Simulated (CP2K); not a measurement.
# C2H2Cl2Si (SMILES C#C[SiH](Cl)Cl) at AM1

What is the vertical ionisation energy of C2H2Cl2Si at AM1? 

The results are computed with CP2K 2026.2.

12 further runs of the same task are left out: 7 that didn't finish, 5 set aside as unsound or not needed.

## 1. The structure to begin with

The species is C2H2Cl2Si (7 atoms), meant as a singlet with charge 0. SMILES: `C#C[SiH](Cl)Cl`. The shape is that of a PBE0-D4/def2-TZVP optimisation.

Bond lengths: C1–C2 1.206 Å, C2–Si3 1.807 Å, Si3–Cl4 2.037 Å, Si3–Cl5 2.036 Å, C1–H6 1.066 Å, Si3–H7 1.472 Å. Angles: C1–C2–Si3 179.1°, C2–Si3–Cl4 109.2°, C2–Si3–Cl5 109.2°, Cl4–Si3–Cl5 109.6°, C2–C1–H6 179.8°, C2–Si3–H7 111.4°, Cl4–Si3–H7 108.7°, Cl5–Si3–H7 108.8°.

## 2. A single-point energy at AM1

The input, molecule.pdb:

```
HETATM    1 C    MOL A   1       0.222  -0.669   1.882  1.00  0.00           C
HETATM    2 C    MOL A   1       0.128  -0.285   0.743  1.00  0.00           C
HETATM    3 Si   MOL A   1       0.013   0.283  -0.969  1.00  0.00          SI
HETATM    4 Cl   MOL A   1      -1.511  -0.698  -1.899  1.00  0.00          CL
HETATM    5 Cl   MOL A   1      -0.354   2.286  -0.987  1.00  0.00          CL
HETATM    6 H    MOL A   1       0.302  -1.008   2.890  1.00  0.00           H
HETATM    7 H    MOL A   1       1.261   0.024  -1.705  1.00  0.00           H
END
```

The input, run.inp:

```
&global
  project_name run
  run_type ENERGY
  print_level MEDIUM
&end global
&force_eval
  method QS
  &dft
    &qs
      method AM1
      eps_default 1.0E-10
      &se
        &coulomb
          cutoff [angstrom] 50
          rc_range [angstrom] 0
        &end coulomb
        &exchange
          cutoff [angstrom] 50
          rc_range [angstrom] 0
        &end exchange
      &end se
    &end qs
    &poisson
      periodic NONE
      poisson_solver ANALYTIC
    &end poisson
    &scf
      scf_guess ATOMIC
      eps_scf 1.0E-07
      max_scf 50
      &ot
        minimizer DIIS
        preconditioner FULL_SINGLE_INVERSE
      &end ot
      &outer_scf
        eps_scf 1.0E-07
        max_scf 5
      &end outer_scf
    &end scf
    &print
      &moments
        periodic F
        reference COM
        max_moment 1
      &end moments
      &mo_cubes
        nlumo 5
        nhomo -1
        write_cube F
      &end mo_cubes
      &hirshfeld OFF
      &end hirshfeld
    &end print
  &end dft
  &subsys
    &cell
      abc 18.8 19.3 20.8
      periodic NONE
    &end cell
    &topology
      coord_file_name molecule.pdb
      coord_file_format PDB
      conn_file_format OFF
      &center_coordinates
      &end center_coordinates
    &end topology
  &end subsys
&end force_eval
```

Started as:

```console
$ OMP_NUM_THREADS=1 cp2k.psmp -i run.inp > run.out 2>&1
```

The log of the run:

```text
CP2K| version string:                                       CP2K version 2026.2
[...]
 GLOBAL| Method name                                                        CP2K
[...]
 GLOBAL| Run type                                                         ENERGY
[...]
                             - Atoms:                                          7
[...]
                             - Spherical basis functions:                     22
[...]
 Number of electrons:                                                         28
[...]
     1 OT DIIS     0.80E-01    0.0     0.32737541       -36.7291124117 -3.67E+01
[...]
    12 OT DIIS     0.80E-01    0.0     0.00000010       -41.0270912017 -4.44E-12
  *** SCF run converged in    12 steps ***
  Core-core repulsion energy [eV]:                           1556.85414834060407
  Core Hamiltonian energy [eV]:                             -1811.51639160016680
  Two-electron integral energy [eV]:                        -1723.48336789538484
  Electronic energy [eV]:                                   -2673.25807554785933
  Total energy [eV]:                                        -1116.40392720725526
  Atomic reference energy [eV]:                              1114.37722658352709
  Heat of formation [kcal/mol]:                               -46.73683037737007
[...]
 SE_DIPOLE| Moment [Debye]         -1.50638319       1.04220566      -1.51172465
 SE_DIPOLE| Derivative [a.u.]       0.00000000       0.00000000       0.00000000
 *** WARNING in qs_scf_post_se.F:140 :: Printing of MO cube files not ***
 *** implemented for Semi-Empirical method.                           ***
 ENERGY| Total FORCE_EVAL ( QS ) energy [hartree]            -41.027091201694596
[...]
```

Run time: 0.54 s. Hardware: 1 thread of Arm Neoverse V2, shared host.

## 3. The doublet cation, same level

molecule.pdb is that of step 2.

The input, calc.inp:

```
&GLOBAL
  PROJECT calc
  RUN_TYPE ENERGY
  PRINT_LEVEL MEDIUM
&END GLOBAL

&FORCE_EVAL
  METHOD QS
  &DFT
    CHARGE 1
    MULTIPLICITY 2
    UNRESTRICTED_KOHN_SHAM T
    # Quickstep
    &QS
      METHOD AM1
      EPS_DEFAULT 1.0E-10
      &SE
        &COULOMB
          CUTOFF [angstrom] 50
          RC_RANGE [angstrom] 0
        &END COULOMB
        &EXCHANGE
          CUTOFF [angstrom] 50
          RC_RANGE [angstrom] 0
        &END EXCHANGE
      &END SE
    &END QS
    # no periodic images
    &POISSON
      PERIODIC NONE
      POISSON_SOLVER ANALYTIC
    &END POISSON
    # self-consistent field
    &SCF
      SCF_GUESS ATOMIC
      EPS_SCF 1.0E-07
      MAX_SCF 50
      &OT
        MINIMIZER DIIS
        PRECONDITIONER FULL_SINGLE_INVERSE
      &END OT
      &OUTER_SCF
        EPS_SCF 1.0E-07
        MAX_SCF 5
      &END OUTER_SCF
    &END SCF
    &PRINT
      &MOMENTS
        PERIODIC F
        REFERENCE COM
        MAX_MOMENT 1
      &END MOMENTS
      &MO_CUBES
        NLUMO 5
        NHOMO -1
        WRITE_CUBE F
      &END MO_CUBES
      &HIRSHFELD OFF
      &END HIRSHFELD
    &END PRINT
  &END DFT
  &SUBSYS
    # box in angstrom
    &CELL
      ABC 18.8 19.3 20.8
      PERIODIC NONE
    &END CELL
    &TOPOLOGY
      COORD_FILE_NAME molecule.pdb
      COORD_FILE_FORMAT PDB
      CONN_FILE_FORMAT OFF
      &CENTER_COORDINATES
      &END CENTER_COORDINATES
    &END TOPOLOGY
  &END SUBSYS
&END FORCE_EVAL
```

Started as:

```console
$ OMP_NUM_THREADS=1 cp2k.psmp -i calc.inp > calc.out 2>&1
```

The log of the run:

```text
CP2K| version string:                                       CP2K version 2026.2
[...]
 GLOBAL| Method name                                                        CP2K
[...]
 GLOBAL| Run type                                                         ENERGY
[...]
                             - Atoms:                                          7
[...]
                             - Spherical basis functions:                     22
[...]
 Number of electrons:                                                         14
[...]
     1 OT DIIS     0.80E-01    0.0     0.17944944       -36.1397479298 -3.61E+01
[...]
    13 OT DIIS     0.80E-01    0.0     0.00000010       -40.6138172820 -6.14E-12
  *** SCF run converged in    13 steps ***
  Core-core repulsion energy [eV]:                           1556.85414834060407
  Core Hamiltonian energy [eV]:                             -1763.44920296581518
  Two-electron integral energy [eV]:                        -1797.12623463300292
  Electronic energy [eV]:                                   -2662.01232028231652
  Total energy [eV]:                                        -1105.15817194171268
  Atomic reference energy [eV]:                              1114.37722658352709
  Heat of formation [kcal/mol]:                               212.59646737643291
[...]
 SE_DIPOLE| Moment [Debye]         -4.00087772       2.31731139      -2.51393834
 SE_DIPOLE| Derivative [a.u.]       0.00000000       0.00000000       0.00000000
 *** WARNING in qs_scf_post_se.F:140 :: Printing of MO cube files not ***
 *** implemented for Semi-Empirical method.                           ***
 ENERGY| Total FORCE_EVAL ( QS ) energy [hartree]            -40.613817282043023
[...]
```

Wall time 1.4 s (1 thread of Arm Neoverse V2, shared host).

## 4. Outcome

At AM1:

| quantity | value |
| --- | --- |
| singlet C2H2Cl2Si: total energy | -41.02709 Eh |
| singlet C2H2Cl2Si: dipole moment | 2.38 D |
| singlet C2H2Cl2Si: heat of formation | -46.7 kcal/mol |
| doublet cation: total energy | -40.61382 Eh |
| doublet cation: heat of formation | 212.6 kcal/mol |
| vertical ionisation energy (to the doublet cation) | 11.246 eV |

What this shows: The vertical ionisation energy comes to 11.25 eV (259 kcal/mol).
